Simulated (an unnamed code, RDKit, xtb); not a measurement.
# Which structure has the formula C2H6KSi?

Only the formula C2H6KSi is given (odd number of electrons). Aim: find the structure of lowest free energy at 600 K, then its properties.

The funnel: GFN2-xTB relaxations, single points with a density functional, relaxations at r2SCAN-D4/def2-SVP, harmonic vibrations, and a last energy at a higher level. All values are calculated.

2 further runs of the same task are left out: 2 set aside as unsound or not needed.

**1. Drawing up candidates**

All bonding patterns within simple valence rules are listed by program: one Lewis structure each, at most two rings and one unusual centre or charged pair. O–O, O–halogen and N–halogen bonds and N–N–N chains are not drawn. That gives 26 candidates.

c050 C[CH][SiH+][KH-]; c056 [SiH3]C[CH][K]; c113 C[CH][K-][SiH2+]; c228 [CH2]C[SiH+][KH-]; c244 [CH2][CH2][K-][SiH2+]; c268 [CH3][K-][CH+][SiH2]; c285 CC[SiH][K]; c330 [CH2][CH+][K-][SiH3]; c409 [SiH3][CH][CH2][K]; c449 C[C@H]([SiH2])[K]; c497 [CH2][SiH2][K-][CH2+]; c606 C[CH][SiH2][K]; c617 [CH2][Si+](C)[KH-]; c654 C[SiH][CH2][K]; c661 C[C]([SiH3])[K]; c670 [CH2][SiH+][K-][CH3]; c685 [SiH2]C[CH2][K]; c733 C[Si](C)[K]; c786 [CH2][K-][SiH+]C; c829 [CH2][C@H]([SiH3])[K]; c884 C[SiH2][CH][K]; c897 [CH2+][K-][CH][SiH3]; c923 [CH2][SiH](C)[K]; c925 [CH2][SiH2][CH2][K]; c977 [CH2]C[SiH2][K]; c985 [CH2+][K-][CH2][SiH2].

Candidates are built by distance geometry, with a force field where one applies, in up to four conformers (letters a to d). 6 starts with atoms placed at random are added, to find patterns that the rules miss.

**2. First filter: tight binding**

All 41 starts are relaxed the same way. One of them, c985a (enumerated, embedded by distance geometry and UFF), in full:

Input file start.xyz:

```xyz
10
c985a
C     -1.323721    -0.044597     3.474248
C     -1.034926    -0.344747    -1.730092
K     -1.165521    -0.210839     0.897293
Si     0.700402     0.066151    -2.244362
H     -2.192327    -0.378276     3.976695
H     -0.481621     0.276667     4.049066
H     -1.675115     0.412017    -2.199148
H     -1.294058    -1.319103    -2.085635
H      1.057012     1.395222    -1.797301
H      0.827543    -0.012276    -3.749300
```

The run is started by

```console
xtb start.xyz --gfn 2 --opt --uhf 1
```

The log of the run (excerpt; [...] marks lines left out):

```text
* xtb version 6.7.1
[...]
          :  # basis functions                  28          :
[...]
          :  # electrons                        19          :
[...]
          :  Hamiltonian                  GFN2-xTB          :
[...]
          :  net charge                          0          :
          :  unpaired electrons                  1          :
[...]
   *** convergence criteria satisfied after 29 iterations ***
[...]
   *** GEOMETRY OPTIMIZATION CONVERGED AFTER 37 ITERATIONS ***
[...]
   *** convergence criteria satisfied after 4 iterations ***
[...]
         ::                     SUMMARY                     ::
         :::::::::::::::::::::::::::::::::::::::::::::::::::::
         :: total energy              -9.051063412697 Eh    ::
         :: gradient norm              0.000784777050 Eh/a0 ::
         :: HOMO-LUMO gap              0.087857073524 eV    ::
         ::.................................................::
         :: SCC energy                -9.170247451563 Eh    ::
         :: -> isotropic ES            0.055509492772 Eh    ::
         :: -> anisotropic ES          0.003999560910 Eh    ::
         :: -> anisotropic XC          0.002877630313 Eh    ::
         :: -> dispersion             -0.004353798400 Eh    ::
         :: repulsion energy           0.119184038866 Eh    ::
         :: add. restraining           0.000000000000 Eh    ::
         :: total charge              -0.000000000265 e     ::
         :::::::::::::::::::::::::::::::::::::::::::::::::::::
[...]
        10        0.8454           -0.2335491              -6.3552 (HOMO)
        11        0.1546           -0.2303204              -6.2673 (LUMO)
[...]
     #   Z          covCN         q      C6AA      α(0)
     1   6          2.584    -0.324    37.183     9.970
     2   6          3.286    -0.296    34.242     9.403
     3  19          1.363     0.495   157.186    39.739
     4  14          2.772     0.362   180.686    29.516
     5   1          0.927    -0.038     3.807     3.051
     6   1          0.929    -0.041     3.873     3.077
     7   1          0.939     0.020     2.729     2.583
     8   1          0.935     0.020     2.725     2.581
     9   1          0.920    -0.100     5.558     3.687
    10   1          0.919    -0.099     5.535     3.680
[...]
     #   Z sym  total        # sym  WBO       # sym  WBO       # sym  WBO
 ---------------------------------------------------------------------------
     1   6      2.630 --     5      0.983     6      0.979     3      0.669
     2   6      3.794 --     4      1.709     8      0.957     7      0.956
     3  19      0.821 --     1      0.669
     4  14      3.578 --     2      1.709    10      0.887     9      0.887
     5   1      0.997 --     1      0.983
     6   1      0.997 --     1      0.979
     7   1      0.999 --     2      0.956
     8   1      0.999 --     2      0.957
     9   1      0.989 --     4      0.887
    10   1      0.989 --     4      0.887
 ---------------------------------------------------------------------------
[...]
molecular dipole:
                 x           y           z       tot (Debye)
 q only:        0.059       0.016      -1.714
   full:        0.450       0.124      -2.054       5.354
molecular quadrupole (traceless):
[...]
          | TOTAL ENERGY               -9.051063412697 Eh   |
          | GRADIENT NORM               0.000784777050 Eh/α |
          | HOMO-LUMO GAP               0.087857073524 eV   |
           -------------------------------------------------
[...]
```

**3. Distinct minima at GFN2-xTB**

41 of the 41 relaxations converged; 11 ended on a minimum already found. 30 distinct structures remain, the lowest 22 here:

| label | start | SMILES after | spin | energy (kcal/mol) | note |
| --- | --- | --- | --- | --- | --- |
| c409b | drawn and random | [CH2][CH][SiH3].[K] ‡ | doublet | -1.1 | fell apart |
| c733a | drawn | C[Si](C)[K] | doublet | 0.0 |  |
| c829a | drawn | [CH2][CH][SiH3].[K] ‡ | doublet | 0.0 | fell apart |
| c285b | drawn | CC[SiH][K] | doublet | 1.6 |  |
| c285a | drawn | CC[SiH][K] | doublet | 2.2 |  |
| c606a | drawn | C[CH][SiH2].[K] | doublet | 11.5 | fell apart |
| c449a | drawn | C[CH][SiH2].[K] | doublet | 15.6 | fell apart |
| c923b | drawn | [CH2][SiH](C)[K] | doublet | 17.0 |  |
| c685a | drawn | [CH2]C[SiH2][K] | doublet | 24.8 | bonds changed |
| c228a | drawn and random | [KH][SiH]1CC1 | doublet | 26.3 | bonds changed |
| c050a | drawn | [CH3][CH][SiH][KH] ‡ | doublet | 27.3 |  |
| c617a | drawn | [CH2][Si]([CH3])[KH] ‡ | doublet | 29.2 |  |
| c685b | drawn | [SiH2]C[CH2][K] | doublet | 30.4 |  |
| c244a | drawn | [SiH2][K]1[CH2][CH2]1 ‡ | doublet | 34.3 | bonds changed |
| c661a | drawn | C[C]([SiH3])[K] | doublet | 34.6 |  |
| c884b | drawn | C[SiH2][CH][K] | doublet | 39.9 |  |
| c080 | random | [CH2]1[SiH2][CH2][K]1 ‡ | doublet | 42.5 |  |
| c056b | drawn | [SiH3]C[CH][K] | doublet | 43.4 |  |
| c330a | drawn | [CH2][CH][K][SiH3] ‡ | doublet | 47.0 |  |
| c925a | drawn | [CH2][SiH2][CH2][K] | doublet | 47.2 | bonds changed |
| c532 | random | [CH][CH].[KH].[SiH3] ‡ | doublet | 56.0 | fell apart |
| c670a | drawn | [CH2][SiH][K][CH3] ‡ | doublet | 60.2 |  |

‡ marks the bonded skeleton alone, with all bonds drawn single: no Lewis structure was assigned that passes a check against the bond lengths.

GFN2-xTB has no spin polarisation, so it can't rank spin states and is rough for open shells.

**4. Screening with a density functional**

A choice of the minima (the low ones first, few conformers of a pattern, up to a cap) and the lowest that fell apart get a single point at r2SCAN-D4/def2-SVP on the tight-binding geometry, and one at HF/STO-3G for comparison. The first, c733a:

Input file input.yaml:

```yaml
basis:
  gaussian:
    orbitals: def2-SVP
crystal:
  periodic: [false, false, false]
  atoms:
    - {symbol: C, position_ang: [-1.477297, 0.166642, 1.118027]}
    - {symbol: C, position_ang: [0.039818, -0.908617, -1.157329]}
    - {symbol: K, position_ang: [0.140014, 3.239869, -1.150149]}
    - {symbol: Si, position_ang: [0.179203, 0.440345, 0.195482]}
    - {symbol: H, position_ang: [-2.336879, 0.274591, 0.450716]}
    - {symbol: H, position_ang: [-1.530034, -0.829762, 1.555137]}
    - {symbol: H, position_ang: [-1.599121, 0.882841, 1.929012]}
    - {symbol: H, position_ang: [-0.863924, -0.787632, -1.760973]}
    - {symbol: H, position_ang: [0.007062, -1.906861, -0.722415]}
    - {symbol: H, position_ang: [0.892983, -0.878186, -1.833083]}
magnetization:
  spin_polarized: true
  initial_magnetization: 1
hamiltonian:
  xc: {name: r2SCAN}
  dispersion: d4
scf:
  lower_state_search: "off"
```

The run is started by

```console
dft run input.yaml --threads 2 --pin off --max-ram 4350MiB --events-out events.jsonl --progress --plain --runs-dir runs
```

The log of the run (excerpt; [...] marks lines left out):

```text
Warning: RAYON_NUM_THREADS=2 ignored (pool sized by the plan → 2); use --threads N
Functional definition: r2SCAN
  name "r2SCAN"
[...]
1136 factors; their error is unknown
[...]
mean field -26363.98874430 eV, -968.8587161995 hartree, gradient 8.8e-6 eV, S^2 0.763787; 0 other end points of the search recorded, 0 dependent functions left out
reference -26363.98877854 eV, -968.8587174580 hartree; 26, 25 occupied and 74, 75 virtual orbitals, 1136 factors
Total energy: -26364.04067186 eV, -968.8606245022 hartree
Checks for a lower state left out: stability, starts, cluster_reference, orbital_swaps, neighbouring_geometries, increment
```

Wall time 4.8 s (2 threads of Arm Neoverse V1, shared host).

Relative energies in kcal/mol, each column from its lowest structure that stays in one piece:

| label | SMILES | spin | GFN2-xTB | HF/STO-3G | r2SCAN-D4/def2-SVP |
| --- | --- | --- | --- | --- | --- |
| c733a | C[Si](C)[K] | doublet | 0.0 | 0.0 | 0.0 |
| c285b | CC[SiH][K] | doublet | 1.6 | 14.4 | 4.9 |
| c285a | CC[SiH][K] | doublet | 2.2 | 14.7 | 5.0 |
| c409b | [CH2][CH][SiH3].[K] ‡ | doublet | -1.1 | 19.4 | 10.0 |
| c923b | [CH2][SiH](C)[K] | doublet | 17.0 | 17.9 | 11.6 |
| c685a | [CH2]C[SiH2][K] | doublet | 24.8 | 30.2 | 24.0 |
| c884b | C[SiH2][CH][K] | doublet | 39.9 | 35.1 | 24.3 |
| c244a | [SiH2][K]1[CH2][CH2]1 ‡ | doublet | 34.3 | 75.2 | 31.5 |
| c685b | [SiH2]C[CH2][K] | doublet | 30.4 | 49.5 | 32.0 |
| c661a | C[C]([SiH3])[K] | doublet | 34.6 | 43.3 | 36.4 |
| c228a | [KH][SiH]1CC1 | doublet | 26.3 | 114.4 | 68.9 |
| c617a | [CH2][Si]([CH3])[KH] ‡ | doublet | 29.2 | 107.6 | 77.0 |
| c050a | [CH3][CH][SiH][KH] ‡ | doublet | 27.3 | 111.6 | 79.9 |

‡ marks the bonded skeleton alone, with all bonds drawn single: no Lewis structure was assigned that passes a check against the bond lengths.

**5. Third filter: density-functional geometries**

4 candidates are relaxed at r2SCAN-D4/def2-SVP (chosen among the lowest in one piece). The first, c733a:

input.yaml, as its differences from that of step 4:

```diff
@@ -1,4 +1 @@
-basis:
-  gaussian:
-    orbitals: def2-SVP
 crystal:
@@ -16,2 +13,5 @@
     - {symbol: H, position_ang: [0.892983, -0.878186, -1.833083]}
+basis:
+  gaussian:
+    orbitals: def2-SVP
 magnetization:
@@ -22,3 +22,3 @@
   dispersion: d4
-scf:
-  lower_state_search: "off"
+relax:
+  f_tol: 0.003
```

The run is started by

```console
dft run input.yaml --threads 2 --pin off --max-ram 4350MiB --events-out events.jsonl --progress --plain --runs-dir runs
```

The log of the run (excerpt; [...] marks lines left out):

```text
Warning: RAYON_NUM_THREADS=2 ignored (pool sized by the plan → 2); use --threads N
[...]
Functional definition: r2SCAN
  name "r2SCAN"
[...]
1136 factors; their error is unknown
[...]
mean field -26363.98874430 eV, -968.8587161995 hartree, gradient 1.6e-5 eV, S^2 0.763787; 1 other end points of the search recorded, 0 dependent functions left out
[...]
reference -26363.98877854 eV, -968.8587174580 hartree; 26, 25 occupied and 74, 75 virtual orbitals, 1136 factors
relax step   1: F+E_penalty+E_count = -26364.04063761 eV  Δ(F+E_penalty+E_count) = +0.000e0 eV  max|allowed force component| = 5.440e-1 eV/Å  Δτ_max = 0.0000 Å  (49 SCF iters, accepted)
[...]
relax step   3: F+E_penalty+E_count = -26364.16005944 eV  Δ(F+E_penalty+E_count) = -4.055e-2 eV  max|allowed force component| = 1.212e-1 eV/Å  Δτ_max = 0.1947 Å  (37 SCF iters, accepted)
[...]
Total energy: -26364.18823839 eV, -968.8660474721 hartree
Atom 0 at    -1.546949     0.148046     1.097399 Å, force     0.000570    -0.001110    -0.000858 eV/Å
Atom 1 at    -0.018278    -0.934809    -1.200697 Å, force    -0.000838    -0.000094     0.001268 eV/Å
Atom 2 at     0.677289     3.568538    -0.947495 Å, force     0.000097     0.000283    -0.000062 eV/Å
Atom 3 at    -0.128530     0.657152    -0.111565 Å, force    -0.000284    -0.000228    -0.000106 eV/Å
Atom 4 at    -2.480987    -0.083809     0.552673 Å, force     0.000050     0.000168     0.000078 eV/Å
Atom 5 at    -1.269313    -0.764191     1.658366 Å, force    -0.000144     0.000296     0.000032 eV/Å
Atom 6 at    -1.778918     0.932619     1.836601 Å, force     0.000098     0.000278     0.000107 eV/Å
Atom 7 at    -0.978421    -1.148169    -1.706181 Å, force     0.000142     0.000092    -0.000074 eV/Å
Atom 8 at     0.216550    -1.816725    -0.575380 Å, force     0.000070     0.000133    -0.000283 eV/Å
Atom 9 at     0.759382    -0.865420    -1.979296 Å, force     0.000240     0.000182    -0.000103 eV/Å
Dipole moment:     0.563000     1.673521    -0.414131 e Å
```

It took 1.8 min on 2 threads of Arm Neoverse V1, shared host.

Energy change by step (eV): 0.0000, -0.0789, -0.1194, -0.1340, -0.1414, -0.1463, -0.1448, -0.1474, -0.1475, -0.1476, -0.1476.

After the run. Bond lengths: C1–Si4 1.932 Å, C2–Si4 1.932 Å, K3–Si4 3.134 Å, C1–H5 1.106 Å, C1–H6 1.106 Å, C1–H7 1.103 Å, C2–H8 1.106 Å, C2–H9 1.106 Å, C2–H10 1.103 Å. Some angles: C1–Si4–C2 100.2°, C1–Si4–K3 126.9°, C2–Si4–K3 126.9°, Si4–C1–H5 111.5°, Si4–C1–H6 110.5°, Si4–C1–H7 112.7°, Si4–C2–H8 111.5°, Si4–C2–H9 110.5°, Si4–C2–H10 112.7°, H5–C1–H6 106.8°.

**6. Ranking at r2SCAN-D4/def2-SVP**

| label | spin | r2SCAN-D4/def2-SVP (kcal/mol) | r2SCAN-D4/def2-SVP, relaxed (kcal/mol) | time | note |
| --- | --- | --- | --- | --- | --- |
| c733a | doublet | 0.0 | 0.0 | 1.8 min |  |
| c285b | doublet | 4.9 | 5.5 | 2.7 min |  |
| c285a | doublet | 5.0 | 6.1 | 2.5 min |  |
| c923b | doublet | 11.6 | 10.4 | 2.1 min | rearranged to [CH3][SiH]1[CH2][K]1 ‡ |

‡ marks the bonded skeleton alone, with all bonds drawn single: no Lewis structure was assigned that passes a check against the bond lengths.

c733a: Bond lengths: C1–Si4 1.932 Å, C2–Si4 1.932 Å, K3–Si4 3.134 Å, C1–H5 1.106 Å, C1–H6 1.106 Å, C1–H7 1.103 Å, C2–H8 1.106 Å, C2–H9 1.106 Å, C2–H10 1.103 Å. Some angles: C1–Si4–C2 100.2°, C1–Si4–K3 126.9°, C2–Si4–K3 126.9°, Si4–C1–H5 111.5°, Si4–C1–H6 110.5°, Si4–C1–H7 112.7°, Si4–C2–H8 111.5°, Si4–C2–H9 110.5°, Si4–C2–H10 112.7°, H5–C1–H6 106.8°.

c285b: Bond lengths: C1–C2 1.527 Å, C2–Si4 1.944 Å, K3–Si4 3.101 Å, C1–H5 1.105 Å, C1–H6 1.106 Å, C1–H7 1.106 Å, C2–H8 1.107 Å, C2–H9 1.107 Å, Si4–H10 1.524 Å. Some angles: C1–C2–Si4 114.2°, C2–Si4–K3 123.7°, C1–C2–H8 109.9°, C1–C2–H9 109.9°, Si4–C2–H8 108.5°, Si4–C2–H9 108.5°, C2–C1–H5 113.0°, C2–C1–H6 111.2°, C2–C1–H7 111.2°, C2–Si4–H10 100.9°.

c285a: Bond lengths: C1–C2 1.530 Å, C2–Si4 1.942 Å, K3–Si4 3.109 Å, C1–H5 1.106 Å, C1–H6 1.103 Å, C1–H7 1.104 Å, C2–H8 1.107 Å, C2–H9 1.106 Å, Si4–H10 1.530 Å. Some angles: C1–C2–Si4 115.0°, C2–Si4–K3 133.2°, C1–C2–H8 109.5°, C1–C2–H9 110.0°, Si4–C2–H8 107.6°, Si4–C2–H9 108.8°, C2–C1–H5 112.5°, C2–C1–H6 111.0°, C2–C1–H7 111.4°, C2–Si4–H10 99.8°.

c923b: Bond lengths: C1–K3 2.944 Å, C1–Si4 1.806 Å, C2–Si4 1.905 Å, K3–Si4 3.192 Å, C1–H5 1.100 Å, C1–H6 1.101 Å, Si4–H7 1.511 Å, C2–H8 1.103 Å, C2–H9 1.104 Å, C2–H10 1.102 Å. Some angles: C1–K3–Si4 33.9°, K3–C1–Si4 80.6°, C1–Si4–C2 114.5°, C1–Si4–K3 65.5°, C2–Si4–K3 127.0°, K3–C1–H5 98.6°, K3–C1–H6 99.6°, Si4–C1–H5 122.5°, Si4–C1–H6 122.3°, C1–Si4–H7 111.9°.

**7. Harmonic analysis of the finalists**

The lowest few in one piece go on as finalists (c923b drops out). Harmonic vibrations at r2SCAN-D4/def2-SVP test each finalist and give the zero-point energy and the thermal terms. The first, c733a:

Input file input.yaml:

```yaml
crystal:
  periodic: [false, false, false]
  atoms:
    - symbol: C
      position_ang: [-1.546949, 0.148046, 1.097399]
    - symbol: C
      position_ang: [-0.018278, -0.934809, -1.200697]
    - symbol: K
      position_ang: [0.677289, 3.568538, -0.947495]
    - symbol: Si
      position_ang: [-0.128530, 0.657152, -0.111565]
    - symbol: H
      position_ang: [-2.480987, -0.083809, 0.552673]
    - symbol: H
      position_ang: [-1.269313, -0.764191, 1.658366]
    - symbol: H
      position_ang: [-1.778918, 0.932619, 1.836601]
    - symbol: H
      position_ang: [-0.978421, -1.148169, -1.706181]
    - symbol: H
      position_ang: [0.216550, -1.816725, -0.575380]
    - symbol: H
      position_ang: [0.759382, -0.865420, -1.979296]
basis:
  gaussian: {orbitals: def2-SVP}
total_charge: 0
magnetization: {spin_polarized: true, initial_magnetization: 1}
hamiltonian: {xc: r2scan, dispersion: d4}
scf: {lower_state_search: off}
phonons: {}
```

The run is started by

```console
dft run input.yaml --threads 2 --pin off --max-ram 4350MiB --events-out events.jsonl --progress --plain --runs-dir runs
```

The log of the run (excerpt; [...] marks lines left out):

```text
Warning: RAYON_NUM_THREADS=2 ignored (pool sized by the plan → 2); use --threads N
Functional definition: r2SCAN
  name "r2SCAN"
[...]
1136 factors; their error is unknown
[...]
mean field -26364.13776515 eV, -968.8641926148 hartree, gradient 5.1e-6 eV, S^2 0.760266; 0 other end points of the search recorded, 0 dependent functions left out
[...]
reference -26364.13778922 eV, -968.8641934995 hartree; 26, 25 occupied and 74, 75 virtual orbitals, 1136 factors
[...]
1136 factors; their error is unknown
mean field -26364.13763926 eV, -968.8641879887 hartree, gradient 1.7e-6 eV, S^2 0.760259; 0 other end points of the search recorded, 0 dependent functions left out
[...]
reference -26364.13766334 eV, -968.8641888734 hartree; 26, 25 occupied and 74, 75 virtual orbitals, 1136 factors
[...]
1136 factors; their error is unknown
[...]
Atom 3 at    -0.128530     0.657152    -0.111565 Å, force    -0.000374    -0.000254    -0.000154 eV/Å
Atom 4 at    -2.480987    -0.083809     0.552673 Å, force     0.000039     0.000161     0.000105 eV/Å
Atom 5 at    -1.269313    -0.764191     1.658366 Å, force    -0.000148     0.000289     0.000067 eV/Å
Atom 6 at    -1.778918     0.932619     1.836601 Å, force     0.000076     0.000313     0.000113 eV/Å
Atom 7 at    -0.978421    -1.148169    -1.706181 Å, force     0.000173     0.000070    -0.000070 eV/Å
Atom 8 at     0.216550    -1.816725    -0.575380 Å, force     0.000090     0.000108    -0.000289 eV/Å
Atom 9 at     0.759382    -0.865420    -1.979296 Å, force     0.000225     0.000197    -0.000118 eV/Å
Dipole moment:     0.562994     1.673491    -0.414122 e Å
Vibrations: 53.87 61.00 138.55 157.97 163.63 234.84 614.38 638.67 674.20 682.81 700.24 846.32 1212.95 1224.81 1420.36 1421.63 1431.38 1435.08 2991.58 2992.50 3078.08 3079.26 3111.65 3111.92 cm⁻¹, zero-point energy 1.951368 eV
Checks for a lower state left out: stability, starts, cluster_reference, orbital_swaps, neighbouring_geometries, increment
```

Wall time 3.8 min (2 threads of Arm Neoverse V1, shared host).

**8. Zero-point energy and free-energy terms**

At 600 K and 1 atm, ideal gas, rigid rotor and harmonic oscillator:

| label | SMILES | spin | point group | lowest mode (cm⁻¹) | zero-point (kcal/mol) | G − E (kcal/mol) |
| --- | --- | --- | --- | --- | --- | --- |
| c733a | C[Si](C)[K] | doublet | Cs | 54 | 45.0 | -6.8 |
| c285b | CC[SiH][K] | doublet | Cs | 18 | 44.6 | -8.0 |
| c285a | CC[SiH][K] | doublet | C1 | 23 | 44.8 | -7.4 |

Chiral structures get −RT ln 2 for their mirror image.

**9. Last filter: a higher level**

Each finalist gets a single point at CCSD(T)/def2-SVP + MP2/def2-TZVPP - MP2/def2-SVP.

c733a, CCSD(T)/def2-SVP:

Input file input.yaml:

```yaml
crystal:
  periodic: [false, false, false]
  atoms:
    - {symbol: C, position_ang: [-1.546949, 0.148046, 1.097399]}
    - {symbol: C, position_ang: [-0.018278, -0.934809, -1.200697]}
    - {symbol: K, position_ang: [0.677289, 3.568538, -0.947495]}
    - {symbol: Si, position_ang: [-0.128530, 0.657152, -0.111565]}
    - {symbol: H, position_ang: [-2.480987, -0.083809, 0.552673]}
    - {symbol: H, position_ang: [-1.269313, -0.764191, 1.658366]}
    - {symbol: H, position_ang: [-1.778918, 0.932619, 1.836601]}
    - {symbol: H, position_ang: [-0.978421, -1.148169, -1.706181]}
    - {symbol: H, position_ang: [0.216550, -1.816725, -0.575380]}
    - {symbol: H, position_ang: [0.759382, -0.865420, -1.979296]}
basis:
  gaussian:
    orbitals: def2-SVP
magnetization:
  spin_polarized: true
  initial_magnetization: 1
correlation:
  method: ccsd_t
  frozen_orbitals: {K: 5, C: 1, Si: 5, H: 0}
scf:
  omitted_lower_state_checks: [cluster_reference]
```

The run is started by

```console
dft run input.yaml --threads 2 --pin off --max-ram 4350MiB --events-out events.jsonl --progress --plain --runs-dir runs
```

The log of the run (excerpt; [...] marks lines left out):

```text
Warning: RAYON_NUM_THREADS=2 ignored (pool sized by the plan → 2); use --threads N
Functional definition: HF
  name "HF"
[...]
1002 factors; integrals over basis functions are off by at most 9.0e-4 eV
[...]
mean field -26314.97376446 eV, -967.0574489142 hartree, gradient 7.0e-6 eV, S^2 0.772930; 4 other end points of the search recorded, 0 dependent functions left out
12 core orbitals not correlated: weight in the atoms' cores, before any rotation towards them, 1.000 or more for the frozen orbitals, at most 0.000 for the correlated occupied ones
reference -26314.97376446 eV, -967.0574489142 hartree; 14, 13 occupied and 74, 75 virtual orbitals, 1002 factors
second order -11.66418054 eV of doubles, -0.00000000 eV of singles
cycle   1  -12.65616795 eV  change   -9.9e-1 eV  update   8.2e-2
[...]
cycle  14  -13.08099980 eV  change   -1.2e-5 eV  update   1.5e-5
perturbative correction -0.36758752 eV, -0.0135085922 hartree
Total energy: -26328.42235178 eV, -967.5516753824 hartree
Checks for a lower state left out: cluster_reference
```

It took 26 s on 2 threads of Arm Neoverse V1, shared host; peak memory 0.79 GiB.

[end of part 1 of 2]
